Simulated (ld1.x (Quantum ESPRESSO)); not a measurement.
# Pseudopotential generation for Ge: RRKJ, LDA (PW92)

Do these settings give a usable potential? It is generated, then checked for transferability, scattering, ghosts and hardness.

The numbers are computed with ld1.x (Quantum ESPRESSO) 7.5 (LDA (PW92), scalar-relativistic, spin-unpolarised reference atom).

**1. Starting point**

Typed settings, in words:

| Property | Result |
| --- | --- |
| element | germanium (Ge, Z = 32) |
| type | norm-conserving RRKJ (Kleinman–Bylander form) |
| frozen core | [Ne] |
| valence charge | 22 |
| reference configuration | 3s2 3p6 3d10 4s2 4p2 |
| partial waves | 3s (bound): rc 0.95 bohr; 3p (bound): rc 1.10 bohr; 3d (bound): rc 0.90 bohr |
| occupied shells without a wave | 4p, 4s |
| local potential | all-electron potential smoothed inside 0.85 bohr (lloc = -1) |
| core correction | Bessel-smoothed model core inside 0.50 bohr |

The outer shells as boxes (Hund's rule for the drawing; the calculation is spin-unpolarised):

```
[Ne] core
3s [↑↓]
3p [↑↓][↑↓][↑↓]
3d [↑↓][↑↓][↑↓][↑↓][↑↓]
4s [↑↓]
4p [↑ ][↑ ][  ]
```

**2. Generation**

The input, Ge.in:

```
 &input
   title='Ge', zed=32., rel=1, dft='PW', iswitch=3,
   config='[Ar] 3d10 4s2 4p2',
   nld=3, rlderiv=1.20, eminld=-14.0, emaxld=5.0, deld=0.04
 /
 &inputp
   pseudotype=2, tm=.false., rho0=0.02, lloc=-1, rcloc=0.85,
   nlcc=.true., new_core_ps=.true., rcore=0.50,
   file_pseudopw='Ge.UPF', file_wfcaegen='ae.wfc', file_wfcncgen='nc.wfc', file_beta='beta', file_chi='chi'
 /
3
3S  1  0   2.00   0.00  0.95  0.95  0.0
3P  2  1   6.00   0.00  1.10  1.10  0.0
3D  3  2  10.00   0.00  0.90  0.90  0.0
 &test
   configts(1)='3s2 3p6 3d10 4s2 4p2'
 /
```

Started as:

```
$ ld1.x < Ge.in > Ge.out
```

The output, Ge.out (without the banner and most projector matrices):

```text
     Program LD1 v.7.5
     --------------------------- All-electron run ----------------------------

     Ge
     scalar relativistic calculation

     atomic number is 32.00
     dft =PW   lsd =0 sic =0 latt =0  beta=0.20 tr2=1.0E-14
     Exchange-correlation= PW
                           (   1   4   0   0   0   0   0)
     mesh =1207 r(mesh) = 100.41023 a.u. xmin = -7.00 dx = 0.01250
     1 Ry =  13.60569312 eV, c = 137.03599908

     n l     nl                  e(Ry)          e(Ha)          e(eV)
     1 0     1S 1( 2.00)      -804.1600      -402.0800    -10941.1542
     2 0     2S 1( 2.00)      -100.6525       -50.3263     -1369.4476
     2 1     2P 1( 6.00)       -88.0554       -44.0277     -1198.0551
     3 0     3S 1( 2.00)       -12.3286        -6.1643      -167.7390
     3 1     3P 1( 6.00)        -8.4807        -4.2403      -115.3856
     3 2     3D 1(10.00)        -2.1726        -1.0863       -29.5594
     4 0     4S 1( 2.00)        -0.8780        -0.4390       -11.9457
     4 1     4P 1( 2.00)        -0.2974        -0.1487        -4.0467

     final scf error:  4.4E-15 reached in  30 iterations

     Etot =   -4191.798606 Ry,   -2095.899303 Ha,  -57032.325467 eV

     Ekin =    4266.105442 Ry,    2133.052721 Ha,   58043.321479 eV
     Encl =  -10108.759696 Ry,   -5054.379848 Ha, -137536.682276 eV
     Eh   =    1803.887856 Ry,     901.943928 Ha,   24543.144598 eV
     Exc  =    -153.032209 Ry,     -76.516104 Ha,   -2082.109269 eV

     normalization and overlap integrals

     s(1S/1S) =  1.000000  <r> =   0.0471  <r2> =    0.0030  r(max) =   0.0309
     s(2S/2S) =  1.000000  <r> =   0.2104  <r2> =    0.0522  r(max) =   0.1754
     s(2P/2P) =  1.000000  <r> =   0.1839  <r2> =    0.0414  r(max) =   0.1418
     s(3S/3S) =  1.000000  <r> =   0.6254  <r2> =    0.4515  r(max) =   0.5402
     s(3P/3P) =  1.000000  <r> =   0.6478  <r2> =    0.4946  r(max) =   0.5402
     s(3D/3D) =  1.000000  <r> =   0.7371  <r2> =    0.6984  r(max) =   0.5012
     s(4S/4S) =  1.000000  <r> =   2.1062  <r2> =    5.1381  r(max) =   1.7277
     s(4P/4P) =  1.000000  <r> =   2.8795  <r2> =    9.9101  r(max) =   2.1908

     ------------------------ End of All-electron run ------------------------

     --------------------- Generating NC pseudopotential ---------------------

      Generating local potential from pseudized AE potential:
      Matching radius rcloc =   0.8500

      Local pseudo, rcloc= 0.847 Estimated cut-off energy=    34.23 Ry

      Computing core charge for nlcc:

       r > 0.50 : true rho core
      Core charge pseudized with two Bessel functions
      Integrated core pseudo-charge :   5.52

      Wfc   3S  rcut= 0.960  Estimated cut-off energy=       57.70 Ry
      Using 4 Bessel functions for this wfc, rho(0) = 0.020
      This function has    0 nodes for 0 < r <    0.960

      Wfc   3P  rcut= 1.088  Estimated cut-off energy=      155.08 Ry
      This function has    0 nodes for 0 < r <    1.088

      Wfc   3D  rcut= 0.891  Estimated cut-off energy=      294.81 Ry
      This function has    0 nodes for 0 < r <    0.891

     ------------------- End of pseudopotential generation -------------------

     [... the all-electron block is printed once more ...]


     Computing logarithmic derivative in   1.19487
     Computing logarithmic derivative in   1.19487
     Computing the partial wave expansion
     R is outside the sphere for l=    0 j= 0.00
     R is outside the sphere for l=    1 j= 0.00
     R is outside the sphere for l=    2 j= 0.00

     ---------------------- Testing the pseudopotential ----------------------

     Ge
     scalar relativistic calculation

     atomic number is 32.00   valence charge is 22.00
     dft =PW   lsd =0 sic =0 latt =0  beta=0.20 tr2=1.0E-14
     mesh =1207 r(mesh) = 100.41023 xmin = -7.00 dx = 0.01250

     n l     nl             e AE (Ry)        e PS (Ry)    De AE-PS (Ry)
     1 0     3S   1( 2.00)      -12.32859      -12.32857       -0.00002
     2 1     3P   1( 6.00)       -8.48068       -8.48068       -0.00000
     3 2     3D   1(10.00)       -2.17258       -2.17260        0.00003
     2 0     4S   1( 2.00)       -0.87799       -0.86579       -0.01220  !
     3 1     4P   1( 2.00)       -0.29743       -0.30911        0.01168  !

     eps = 1.4E-15  iter = 17

     Etot =   -4191.798606 Ry,   -2095.899303 Ha,  -57032.325467 eV
     Etotps =  -588.359180 Ry,    -294.179590 Ha,   -8005.034447 eV

     Ekin =     347.493831 Ry,     173.746916 Ha,    4727.894430 eV
     Encl =   -1300.192214 Ry,    -650.096107 Ha,  -17690.016261 eV
     Ehrt =     496.032820 Ry,     248.016410 Ha,    6748.870322 eV
     Ecxc =     -58.348415 Ry,     -29.174207 Ha,    -793.870628 eV
     (Ecc =      -6.282418 Ry,      -3.141209 Ha,     -85.476646 eV)
     Epseu=     -73.345202 Ry,     -36.672601 Ha,    -997.912311 eV

     ---------------------- End of pseudopotential test ----------------------
```

Run time: 1.5 s. Hardware: 1 thread, shared host. This counts the later configuration tests of the new file too.

Partial waves on a coarse radial grid (AE all-electron, PS pseudo):

| r (bohr) | 3d AE | 3d PS | 3p AE | 3p PS |
| --- | --- | --- | --- | --- |
| 0.055 | 0.0423 | 0.0075 | -0.4636 | 0.0356 |
| 0.110 | 0.2025 | 0.0566 | -0.7173 | 0.1381 |
| 0.165 | 0.4271 | 0.1739 | -0.5179 | 0.2954 |
| 0.220 | 0.6532 | 0.3619 | -0.0918 | 0.4890 |
| 0.275 | 0.8445 | 0.5978 | 0.3685 | 0.6974 |
| 0.330 | 0.9874 | 0.8426 | 0.7604 | 0.8987 |
| 0.385 | 1.0815 | 1.0538 | 1.0474 | 1.0735 |
| 0.440 | 1.1330 | 1.1996 | 1.2285 | 1.2075 |
| 0.495 | 1.1502 | 1.2673 | 1.3197 | 1.2927 |
| 0.550 | 1.1417 | 1.2640 | 1.3411 | 1.3274 |
| 0.605 | 1.1147 | 1.2114 | 1.3129 | 1.3159 |
| 0.660 | 1.0752 | 1.1350 | 1.2513 | 1.2662 |
| 0.715 | 1.0277 | 1.0556 | 1.1693 | 1.1888 |
| 0.770 | 0.9754 | 0.9841 | 1.0765 | 1.0945 |
| 0.825 | 0.9208 | 0.9221 | 0.9796 | 0.9929 |
| 0.880 | 0.8656 | 0.8656 | 0.8832 | 0.8910 |
| 0.935 | 0.8110 | 0.8110 | 0.7904 | 0.7939 |
| 0.990 | 0.7578 | 0.7578 | 0.7031 | 0.7041 |
| 1.045 | 0.7065 | 0.7065 | 0.6223 | 0.6223 |
| 1.100 | 0.6575 | 0.6575 | 0.5484 | 0.5484 |
| 1.155 | 0.6110 | 0.6110 | 0.4816 | 0.4816 |
| 1.210 | 0.5671 | 0.5671 | 0.4217 | 0.4217 |
| 1.265 | 0.5259 | 0.5259 | 0.3682 | 0.3682 |
| 1.320 | 0.4872 | 0.4872 | 0.3208 | 0.3208 |
| 1.375 | 0.4510 | 0.4510 | 0.2790 | 0.2790 |
| 1.430 | 0.4173 | 0.4173 | 0.2421 | 0.2421 |

[end of part 1 of 2]
